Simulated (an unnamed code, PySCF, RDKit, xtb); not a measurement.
**BSi2H3O2: from the formula to a structure**

Only the formula BSi2H3O2 is given. Aim: find the structure of lowest free energy at 298.15 K, then its properties.

The funnel: GFN2-xTB relaxations, single points with a density functional, relaxations at r2SCAN-D4/def2-SVP, harmonic vibrations, and a last energy at a higher level. All values are calculated.

7 further runs of the same task are left out: 7 set aside as unsound or not needed.

### Step 1. Candidates

All bonding patterns within simple valence rules are listed by program: one Lewis structure each, at most two rings and one unusual centre or charged pair. O–O, O–halogen and N–halogen bonds and N–N–N chains are not drawn. That gives 84 candidates.

c003 O1[SiH2]B2O[Si@H]12; c012 O=[Si]1OB1[SiH3]; c015 O[SiH2][Si]1=BO1; c016 B#[Si]O[SiH2]O; c018 O[Si@@H]1B2O[Si@@H]21; c022 B[Si@]12O[Si@H]1O2; c027 OB1O[Si]1=[SiH2]; c035 O=[SiH]/[SiH]=B/O; c036 OB=[Si]=[SiH]O; c046 O=B[Si@@H]1O[SiH2]1; c058 O[Si@@H]1OB=[SiH]1; c060 O=[SiH]/B=[SiH]\O; c076 B[Si@]12O[Si@@H]1O2; c089 O[Si@]12OB1[SiH2]2; c102 B=[Si]=[Si](O)O; c105 O[Si@H]1B2O[Si@@H]21; c106 O[Si]1=BO[SiH2]1; c109 B1[Si@H]2O[Si@H]1O2; c114 B[Si](=O)[SiH]=O; c131 O/B=[Si]1\O[SiH2]1; c154 O[Si]1=[Si](O)B1; c163 O/[SiH]=[Si]1\BO1; c173 O[Si@]12B[Si@@H]1O2; c187 O[Si]1=[SiH]BO1; c198 O=[SiH]/[SiH]=B\O; c219 B[Si]1=[Si](O)O1; c223 O=B[Si](=O)[SiH3]; c228 O[Si]1=B[SiH2]O1; c244 OB1[Si@H]2O[Si@@H]12; c245 B=[SiH][Si](=O)O; c249 O/B=[Si]1/O[SiH2]1; c323 OB(O)[Si]#[SiH]; c333 O=[Si](O)B=[SiH2]; c340 O=[SiH]B[SiH]=O; c349 O[Si@@H]1B=[SiH]O1; c416 O=[SiH]B1O[SiH2]1; c421 O=[Si]1BO[SiH2]1; c426 O=[Si]=BO[SiH3]; c427 O[Si]1=[SiH]OB1; c432 OB[Si]1=[SiH]O1; and 44 more.

Candidates are built by distance geometry, with a force field where one applies, in up to four conformers (letters a to d). 15 starts with atoms placed at random are added, to find patterns that the rules miss.

### Step 2. Cheap relaxation of all starts

All 127 starts are relaxed the same way. One of them, c432a (enumerated, embedded by distance geometry and UFF), in full:

start.xyz reads:

```xyz
8
c432a
B     -0.824351    -1.630354    -1.517627
O     -2.205986    -1.201843    -1.353519
O      2.060586    -1.508102     0.666502
Si     0.363793    -1.362389    -0.018317
Si     0.788149    -0.765873     1.695416
H     -2.191568    -0.254054    -1.744067
H     -0.472515    -2.121520    -2.479206
H      0.374457    -0.142737     2.980140
```

Started as:

```
$ xtb start.xyz --gfn 2 --opt
```

What it wrote (excerpt; [...] marks lines left out):

```text
* xtb version 6.7.1
[...]
          :  # basis functions                  35          :
[...]
          :  # electrons                        26          :
[...]
          :  Hamiltonian                  GFN2-xTB          :
[...]
          :  net charge                          0          :
          :  unpaired electrons                  0          :
[...]
   *** convergence criteria satisfied after 20 iterations ***
[...]
   *** GEOMETRY OPTIMIZATION CONVERGED AFTER 31 ITERATIONS ***
[...]
   *** convergence criteria satisfied after 3 iterations ***
[...]
         ::                     SUMMARY                     ::
         :::::::::::::::::::::::::::::::::::::::::::::::::::::
         :: total energy             -14.379929212139 Eh    ::
         :: gradient norm              0.000343247935 Eh/a0 ::
         :: HOMO-LUMO gap              1.698346560843 eV    ::
         ::.................................................::
         :: SCC energy               -14.482641093205 Eh    ::
         :: -> isotropic ES            0.080889176131 Eh    ::
         :: -> anisotropic ES          0.005072413400 Eh    ::
         :: -> anisotropic XC         -0.024335642583 Eh    ::
         :: -> dispersion             -0.005296808620 Eh    ::
         :: repulsion energy           0.102711881066 Eh    ::
         :: add. restraining           0.000000000000 Eh    ::
         :: total charge              -0.000000000000 e     ::
         :::::::::::::::::::::::::::::::::::::::::::::::::::::
[...]
        13        2.0000           -0.3149595              -8.5705 (HOMO)
        14                         -0.2525464              -6.8721 (LUMO)
[...]
          | TOTAL ENERGY              -14.379929212139 Eh   |
          | GRADIENT NORM               0.000343247935 Eh/α |
          | HOMO-LUMO GAP               1.698346560843 eV   |
           -------------------------------------------------
[...]
```

### Step 3. What the search left

125 of the 127 relaxations converged; 18 ended on a minimum already found. 107 distinct structures remain, the lowest 22 here:

```csv
label,start,SMILES after,spin,energy (kcal/mol),note
c543a,drawn,[BH]1[O][SiH][SiH][O]1 ‡,singlet,0.0,
c425,random and drawn,[BH]1[O][SiH][SiH][O]1 ‡,singlet,2.0,
c937a,drawn,[BH]1[O][Si][O][SiH2]1 ‡,singlet,2.4,bonds changed
c523a,drawn,[O][Si]1[BH2][SiH][O]1 ‡,singlet,15.4,bonds changed
c488a,drawn,[BH2][O][Si][SiH][O] ‡,singlet,15.7,bonds changed
c836a,drawn,BO[SiH]=[Si]=O,singlet,17.9,
c766a,drawn,[O][B][O][Si][SiH3] ‡,singlet,20.8,bonds changed
c914a,drawn,[O][B][O][SiH2][SiH] ‡,singlet,21.8,bonds changed
c003a,drawn and random,[O][B][SiH2][O][SiH] ‡,singlet,25.1,bonds changed
c482a,drawn,[bH-]1o[siH][o+][siH]1,singlet,26.8,bonds changed
c840b,drawn,O=BO[SiH]=[SiH2],singlet,29.0,
c421a,drawn,O=[Si]1BO[SiH2]1,singlet,29.7,
c828b,drawn,O=B[SiH2][SiH]=O,singlet,29.9,
c828a,drawn,O=B[SiH2][SiH]=O,singlet,29.9,
c223a,drawn,O=B[Si](=O)[SiH3],singlet,29.9,
c582,random,[O][SiH][BH][O][SiH] ‡,singlet,30.0,
c643a,drawn,O=[Si]1OB[SiH2]1,singlet,33.1,
c285,random,[O][Si]1[BH2][O]1[SiH] ‡,singlet,34.1,
c535a,drawn,O=[Si]1B[SiH2]O1,singlet,35.2,
c022a,drawn,[BH2][Si]([O])[O][SiH] ‡,singlet,35.2,bonds changed
c532a,drawn,[SiH2][Si]12[O][BH]1[O]2 ‡,singlet,36.5,bonds changed
c814b,drawn,B1=[SiH]O[SiH2]O1,singlet,38.5,
```

‡ marks the bonded skeleton alone, with all bonds drawn single: no Lewis structure was assigned that passes a check against the bond lengths.

### Step 4. Single points on the low minima

A choice of the minima (the low ones first, few conformers of a pattern, up to a cap) and the lowest that fell apart get a single point at r2SCAN-D4/def2-SVP on the tight-binding geometry, and one at HF/STO-3G for comparison. The lowest singlets are also tried as triplets at the same geometry (label ending in t). The first, c543a:

input.yaml reads:

```yaml
crystal:
  periodic: [false, false, false]
  atoms:
    - {symbol: B, position_ang: [1.405866, -0.078609, 0.359897]}
    - {symbol: O, position_ang: [2.272462, 0.547389, -0.484546]}
    - {symbol: O, position_ang: [1.480928, -1.393215, 0.461446]}
    - {symbol: Si, position_ang: [3.404830, -0.284208, -1.316813]}
    - {symbol: Si, position_ang: [2.494543, -2.262428, -0.586168]}
    - {symbol: H, position_ang: [0.626910, 0.555555, 0.967677]}
    - {symbol: H, position_ang: [3.954325, 0.955756, -1.912695]}
    - {symbol: H, position_ang: [3.539212, -2.610666, 0.433913]}
basis:
  gaussian: {orbitals: def2-SVP}
hamiltonian: {xc: {name: r2SCAN}, dispersion: d4}
scf: {lower_state_search: "off"}
output: {orbitals: {seedname: orbitals}}
```

Started as:

```
$ dft run input.yaml --threads 1 --pin off --max-ram 2610MiB --events-out events.jsonl --progress --plain --runs-dir runs
```

What it wrote (excerpt; [...] marks lines left out):

```text
Warning: RAYON_NUM_THREADS=1 ignored (pool sized by the plan → 1); use --threads N
Functional definition: r2SCAN
  name "r2SCAN"
[...]
1006 factors; their error is unknown
[...]
mean field -20563.57750256 eV, -755.6975347256 hartree, gradient 4.7e-6 eV, S^2 0.000000; 0 other end points of the search recorded, 0 dependent functions left out
reference -20563.57751247 eV, -755.6975350900 hartree; 26, 26 occupied and 67, 67 virtual orbitals, 1006 factors
Total energy: -20563.63137324 eV, -755.6995144364 hartree
Checks for a lower state left out: stability, starts, cluster_reference, orbital_swaps, neighbouring_geometries, increment
```

Wall time 1.4 s (1 thread of Intel Xeon 6975P-C (Granite Rapids), shared host).

Relative energies in kcal/mol, each column from its lowest structure that stays in one piece:

```csv
label,SMILES,spin,GFN2-xTB,HF/STO-3G,r2SCAN-D4/def2-SVP
c937a,[BH]1[O][Si][O][SiH2]1 ‡,singlet,2.4,0.0,0.0
c425,[BH]1[O][SiH][SiH][O]1 ‡,singlet,2.0,24.7,8.1
c543a,[BH]1[O][SiH][SiH][O]1 ‡,singlet,0.0,30.7,16.2
c766a,[O][B][O][Si][SiH3] ‡,singlet,20.8,30.8,29.0
c425t,[BH]1[O][SiH][SiH][O]1 ‡,triplet,–,–,30.7
c914a,[O][B][O][SiH2][SiH] ‡,singlet,21.8,55.4,42.5
c012a,[O][B][SiH3].[O][Si] ‡,singlet,43.7,74.0,49.3
c523a,[O][Si]1[BH2][SiH][O]1 ‡,singlet,15.4,118.1,53.9
c937at,[BH]1[O][Si][O][SiH2]1 ‡,triplet,–,–,63.1
c836a,BO[SiH]=[Si]=O,singlet,17.9,102.5,65.0
c488a,[BH2][O][Si][SiH][O] ‡,singlet,15.7,107.8,71.3
```

‡ marks the bonded skeleton alone, with all bonds drawn single: no Lewis structure was assigned that passes a check against the bond lengths.

### Step 5. Patterns that tight binding lost

Some ordinary bonding patterns rearranged or fell apart under GFN2-xTB. Their starts are relaxed at r2SCAN-D4/def2-SVP instead (label ending in r). The first, c012ar:

input.yaml reads:

```yaml
crystal:
  periodic: [false, false, false]
  atoms:
    - symbol: B
      position_ang: [-2.546646, 1.915798, -0.005055]
    - symbol: O
      position_ang: [-4.532111, 4.413961, -0.542613]
    - symbol: O
      position_ang: [-3.820560, 1.687433, 0.899122]
    - symbol: Si
      position_ang: [-3.845401, 3.055717, -0.044627]
    - symbol: Si
      position_ang: [-0.762062, 1.389236, -0.592886]
    - symbol: H
      position_ang: [-0.524998, 1.837939, -1.918023]
    - symbol: H
      position_ang: [-0.612848, -0.036899, -0.517468]
    - symbol: H
      position_ang: [0.212812, 2.017809, 0.303886]
basis:
  gaussian:
    orbitals: def2-SVP
hamiltonian:
  xc: r2scan
  dispersion: d4
scf:
  lower_state_search: "off"
relax:
  f_tol: 0.01
output: {orbitals: {seedname: orbitals}}
```

Started as:

```
$ dft run input.yaml --threads 1 --pin off --max-ram 2610MiB --events-out events.jsonl --progress --plain --runs-dir runs
```

What it wrote (excerpt; [...] marks lines left out):

```text
Warning: RAYON_NUM_THREADS=1 ignored (pool sized by the plan → 1); use --threads N
[...]
Functional definition: r2SCAN
  name "r2SCAN"
[...]
1006 factors; their error is unknown
[...]
mean field -20560.25170691 eV, -755.5753139897 hartree, gradient 4.1e-7 eV, S^2 0.000000; 0 other end points of the search recorded, 0 dependent functions left out
[...]
reference -20560.25171675 eV, -755.5753143515 hartree; 26, 26 occupied and 67, 67 virtual orbitals, 1006 factors
[...]
Atom 4 at    -0.665013     1.289114    -0.538380 Å, force    -0.001387    -0.004127     0.004417 eV/Å
Atom 5 at    -0.342014     1.522074    -1.977308 Å, force     0.000085    -0.002510     0.001588 eV/Å
Atom 6 at    -0.617372    -0.170826    -0.228357 Å, force     0.001579     0.002598    -0.002511 eV/Å
Atom 7 at     0.321838     2.025386     0.306975 Å, force    -0.002608     0.000418    -0.002791 eV/Å
Dipole moment:     0.777720    -0.366550    -0.145049 e Å
Checks for a lower state left out: stability, starts, cluster_reference, orbital_swaps, neighbouring_geometries, increment
```

Wall time 24 s (1 thread of Intel Xeon 6975P-C (Granite Rapids), shared host).

Energies at r2SCAN-D4/def2-SVP after that relaxation, from the lowest structure of the screen (which was not relaxed at this level):

```csv
label,SMILES,spin,energy (kcal/mol)
c012ar,O=[Si]1OB1[SiH3],singlet,55.6
c018ar,[OH][SiH]1[B][O][SiH]1 ‡,singlet,47.6
c058ar,[OH][SiH]12[O][B]1[SiH]2 ‡,singlet,36.2
```

‡ marks the bonded skeleton alone, with all bonds drawn single: no Lewis structure was assigned that passes a check against the bond lengths.

### Step 6. Third filter: density-functional geometries

3 candidates are relaxed at r2SCAN-D4/def2-SVP (chosen among the lowest in one piece). The first, c937a:

input.yaml reads:

```yaml
crystal:
  periodic: [false, false, false]
  atoms:
    - {symbol: B, position_ang: [0.342313, -2.012645, -0.346641]}
    - {symbol: O, position_ang: [-0.820508, -1.627755, -0.877916]}
    - {symbol: O, position_ang: [-0.320477, 0.384298, 0.476061]}
    - {symbol: Si, position_ang: [-1.494172, -0.126886, -0.525184]}
    - {symbol: Si, position_ang: [1.014141, -0.560356, 0.825720]}
    - {symbol: H, position_ang: [0.750936, -3.077346, -0.640634]}
    - {symbol: H, position_ang: [0.960327, -0.654840, 2.288877]}
    - {symbol: H, position_ang: [2.129040, 0.306324, 0.426671]}
basis:
  gaussian:
    orbitals: def2-SVP
scf:
  lower_state_search: off
hamiltonian:
  xc: {name: r2SCAN}
  dispersion: d4
total_charge: 0
relax:
  f_tol: 0.003
```

Started as:

```
$ dft run input.yaml --threads 1 --pin off --max-ram 2610MiB --events-out events.jsonl --progress --plain --runs-dir runs
```

What it wrote (excerpt; [...] marks lines left out):

```text
Warning: RAYON_NUM_THREADS=1 ignored (pool sized by the plan → 1); use --threads N
[...]
Functional definition: r2SCAN
  name "r2SCAN"
[...]
1006 factors; their error is unknown
[...]
mean field -20564.28326866 eV, -755.7234711514 hartree, gradient 1.3e-6 eV, S^2 0.000000; 0 other end points of the search recorded, 0 dependent functions left out
[...]
reference -20564.28327919 eV, -755.7234715382 hartree; 26, 26 occupied and 67, 67 virtual orbitals, 1006 factors
[...]
Atom 4 at     0.972917    -0.489310     0.836189 Å, force    -0.000248    -0.000762    -0.000571 eV/Å
Atom 5 at     0.810294    -3.115083    -0.622571 Å, force     0.000030    -0.000128    -0.000096 eV/Å
Atom 6 at     1.028981    -0.715777     2.312013 Å, force     0.000113     0.000044     0.000241 eV/Å
Atom 7 at     2.206307     0.253271     0.436425 Å, force     0.000184     0.000209     0.000068 eV/Å
Dipole moment:     0.126080    -0.051791     0.052373 e Å
Checks for a lower state left out: stability, starts, cluster_reference, orbital_swaps, neighbouring_geometries, increment
```

It took 13 s on 1 thread of Intel Xeon 6975P-C (Granite Rapids), shared host.

Energy change by step (eV): 0.0000, -0.2566, -0.2952, -0.2980, -0.2982, -0.2983, -0.2983.

After the run. Bond lengths: B1–O2 1.363 Å, O2–Si4 1.748 Å, O3–Si4 1.667 Å, B1–Si5 2.043 Å, O3–Si5 1.720 Å, B1–H6 1.210 Å, Si5–H7 1.494 Å, Si5–H8 1.494 Å. Some angles: B1–O2–Si4 121.8°, O2–B1–Si5 107.1°, O2–Si4–O3 98.3°, Si4–O3–Si5 119.3°, B1–Si5–O3 93.6°, O2–B1–H6 119.3°, Si5–B1–H6 133.6°, B1–Si5–H7 118.1°, B1–Si5–H8 118.1°, O3–Si5–H7 108.7°.

### Step 7. Ranking at r2SCAN-D4/def2-SVP

```csv
label,spin,r2SCAN-D4/def2-SVP (kcal/mol),"r2SCAN-D4/def2-SVP, relaxed (kcal/mol)",time,note
c937a,singlet,0.0,0.0,13 s,
c543a,singlet,16.2,6.3,20 s,same minimum as c425
c425,singlet,8.1,6.3,16 s,
```

c937a: Bond lengths: B1–O2 1.363 Å, O2–Si4 1.748 Å, O3–Si4 1.667 Å, B1–Si5 2.043 Å, O3–Si5 1.720 Å, B1–H6 1.210 Å, Si5–H7 1.494 Å, Si5–H8 1.494 Å. Some angles: B1–O2–Si4 121.8°, O2–B1–Si5 107.1°, O2–Si4–O3 98.3°, Si4–O3–Si5 119.3°, B1–Si5–O3 93.6°, O2–B1–H6 119.3°, Si5–B1–H6 133.6°, B1–Si5–H7 118.1°, B1–Si5–H8 118.1°, O3–Si5–H7 108.7°.

c543a: Bond lengths: B1–O2 1.376 Å, B1–O3 1.376 Å, O2–Si4 1.708 Å, O3–Si5 1.708 Å, Si4–Si5 2.266 Å, B1–H6 1.203 Å, Si4–H7 1.497 Å, Si5–H8 1.497 Å. Some angles: B1–O2–Si4 117.8°, O2–B1–O3 118.9°, B1–O3–Si5 117.8°, O2–Si4–Si5 91.0°, O3–Si5–Si4 91.0°, O2–B1–H6 120.6°, O3–B1–H6 120.6°, O2–Si4–H7 106.8°, Si5–Si4–H7 127.0°, O3–Si5–H8 106.8°.

c425: Bond lengths: B1–O2 1.376 Å, B1–O3 1.376 Å, O3–Si4 1.708 Å, O2–Si5 1.708 Å, Si4–Si5 2.266 Å, B1–H6 1.203 Å, Si4–H7 1.497 Å, Si5–H8 1.497 Å. Some angles: B1–O2–Si5 117.8°, O2–B1–O3 118.9°, B1–O3–Si4 117.8°, O3–Si4–Si5 91.0°, O2–Si5–Si4 91.0°, O2–B1–H6 120.6°, O3–B1–H6 120.6°, O3–Si4–H7 106.8°, Si5–Si4–H7 127.0°, O2–Si5–H8 106.8°.

### Step 8. Vibrations and thermal terms

The lowest few in one piece go on as finalists. Harmonic vibrations at r2SCAN-D4/def2-SVP test each finalist and give the zero-point energy and the thermal terms. The first, c937a:

input.yaml reads:

```yaml
basis:
  gaussian: {orbitals: def2-SVP}
crystal:
  periodic: [false, false, false]
  atoms:
    - {symbol: B, position_ang: [0.348914, -2.030148, -0.351617]}
    - {symbol: O, position_ang: [-0.839858, -1.654295, -0.903562]}
    - {symbol: O, position_ang: [-0.399295, 0.484344, 0.477926]}
    - {symbol: Si, position_ang: [-1.566660, -0.102207, -0.557849]}
    - {symbol: Si, position_ang: [0.972917, -0.489310, 0.836189]}
    - {symbol: H, position_ang: [0.810294, -3.115083, -0.622571]}
    - {symbol: H, position_ang: [1.028981, -0.715777, 2.312013]}
    - {symbol: H, position_ang: [2.206307, 0.253271, 0.436425]}
phonons: {}
hamiltonian: {xc: r2scan, dispersion: d4}
scf: {lower_state_search: "off"}
```

Started as:

```
$ dft run input.yaml --threads 1 --pin off --max-ram 2610MiB --events-out events.jsonl --progress --plain --runs-dir runs
```

What it wrote (excerpt; [...] marks lines left out):

```text
Warning: RAYON_NUM_THREADS=1 ignored (pool sized by the plan → 1); use --threads N
Functional definition: r2SCAN
  name "r2SCAN"
[...]
1006 factors; their error is unknown
[...]
mean field -20564.58190963 eV, -755.7344460045 hartree, gradient 6.0e-6 eV, S^2 0.000000; 0 other end points of the search recorded, 0 dependent functions left out
[...]
reference -20564.58192023 eV, -755.7344463943 hartree; 26, 26 occupied and 67, 67 virtual orbitals, 1006 factors
[...]
Atom 6 at     1.028981    -0.715777     2.312013 Å, force     0.000153     0.000006     0.000270 eV/Å
Atom 7 at     2.206307     0.253271     0.436425 Å, force     0.000232     0.000180     0.000071 eV/Å
Dipole moment:     0.126072    -0.051785     0.052372 e Å
Vibrations: 178.48 232.46 409.54 412.09 441.53 601.59 636.09 685.32 699.29 809.23 813.89 927.74 947.36 1079.64 1258.81 2215.02 2217.47 2602.64 cm⁻¹, zero-point energy 1.064292 eV
Checks for a lower state left out: stability, starts, cluster_reference, orbital_swaps, neighbouring_geometries, increment
```

It took 72 s on 1 thread of Intel Xeon 6975P-C (Granite Rapids), shared host.

### Step 9. Zero-point energy and free-energy terms

At 298.15 K and 1 atm, ideal gas, rigid rotor and harmonic oscillator:

```csv
label,SMILES,spin,point group,lowest mode (cm⁻¹),zero-point (kcal/mol),G − E (kcal/mol)
c937a,[BH]1[O][Si][O][SiH2]1 ‡,singlet,Cs,178,24.5,6.2
c425,[BH]1[O][SiH][SiH][O]1 ‡,singlet,C2,244,24.7,6.4
```

Chiral structures get −RT ln 2 for their mirror image.

‡ marks the bonded skeleton alone, with all bonds drawn single: no Lewis structure was assigned that passes a check against the bond lengths.

### Step 10. The final energy

Single points at CCSD(T)/def2-SVP + MP2/def2-TZVPP - MP2/def2-SVP on the refined geometries decide the order.

c937a, CCSD(T)/def2-SVP:

Edit input.yaml of step 8 so:

```diff
@@ -1,3 +1 @@
-basis:
-  gaussian: {orbitals: def2-SVP}
 crystal:
@@ -13,4 +11,7 @@
     - {symbol: H, position_ang: [2.206307, 0.253271, 0.436425]}
-phonons: {}
-hamiltonian: {xc: r2scan, dispersion: d4}
-scf: {lower_state_search: "off"}
+basis:
+  gaussian:
+    orbitals: def2-SVP
+correlation:
+  method: ccsd_t
+  frozen_orbitals: {Si: 5, B: 1, H: 0, O: 1}
```

Started as:

```
$ dft run input.yaml --threads 1 --pin off --max-ram 2610MiB --events-out events.jsonl --progress --plain --runs-dir runs
```

What it wrote (excerpt; [...] marks lines left out):

```text
Warning: RAYON_NUM_THREADS=1 ignored (pool sized by the plan → 1); use --threads N
Functional definition: HF
  name "HF"
[...]
884 factors; integrals over basis functions are off by at most 1.0e-3 eV
[...]
mean field -20512.52293952 eV, -753.8213141398 hartree, gradient 8.0e-6 eV, S^2 0.000000; 0 other end points of the search recorded, 0 dependent functions left out
13 core orbitals not correlated: weight in the atoms' cores, before any rotation towards them, 1.000 or more for the frozen orbitals, at most 0.000 for the correlated occupied ones
reference -20512.52293952 eV, -753.8213141398 hartree; 13, 13 occupied and 67, 67 virtual orbitals, 884 factors
second order -16.64164186 eV of doubles, -0.00000000 eV of singles
cycle   1  -17.00719489 eV  change   -3.7e-1 eV  update   1.3e-1
[...]
cycle  10  -17.73698675 eV  change    1.4e-7 eV  update   1.6e-5
perturbative correction -0.54299858 eV, -0.0199548299 hartree
Total energy: -20530.80292485 eV, -754.4930912101 hartree
```

It took 5.1 s on 1 thread of Intel Xeon 6975P-C (Granite Rapids), shared host.

### Step 11. c937a at MP2/def2-TZVPP

Edit input.yaml of step 10 so:

```diff
@@ -12,6 +12,3 @@
 basis:
-  gaussian:
-    orbitals: def2-SVP
-correlation:
-  method: ccsd_t
-  frozen_orbitals: {Si: 5, B: 1, H: 0, O: 1}
+  gaussian: {orbitals: def2-TZVPP}
+correlation: {method: mp2, frozen_orbitals: {Si: 5, B: 1, H: 0, O: 1}}
```

Started as:

```
$ dft run input.yaml --threads 1 --pin off --max-ram 2610MiB --events-out events.jsonl --progress --plain --runs-dir runs
```

What it wrote (excerpt; [...] marks lines left out):

```text
Warning: RAYON_NUM_THREADS=1 ignored (pool sized by the plan → 1); use --threads N
Functional definition: HF
  name "HF"
[...]
1323 factors; integrals over basis functions are off by at most 9.3e-4 eV
[...]
mean field -20524.26917392 eV, -754.2529802922 hartree, gradient 8.7e-6 eV, S^2 0.000000; 0 other end points of the search recorded, 0 dependent functions left out
13 core orbitals not correlated: weight in the atoms' cores, before any rotation towards them, 1.000 or more for the frozen orbitals, at most 0.000 for the correlated occupied ones
reference -20524.26917392 eV, -754.2529802922 hartree; 13, 13 occupied and 193, 193 virtual orbitals, 1323 factors
second order -21.00027517 eV of doubles, -0.00000000 eV of singles
Total energy: -20545.26944909 eV, -755.0247261701 hartree
```

Run time: 5.1 s. Hardware: 1 thread of Intel Xeon 6975P-C (Granite Rapids), shared host.

(Part 1 of 2 ends here.)
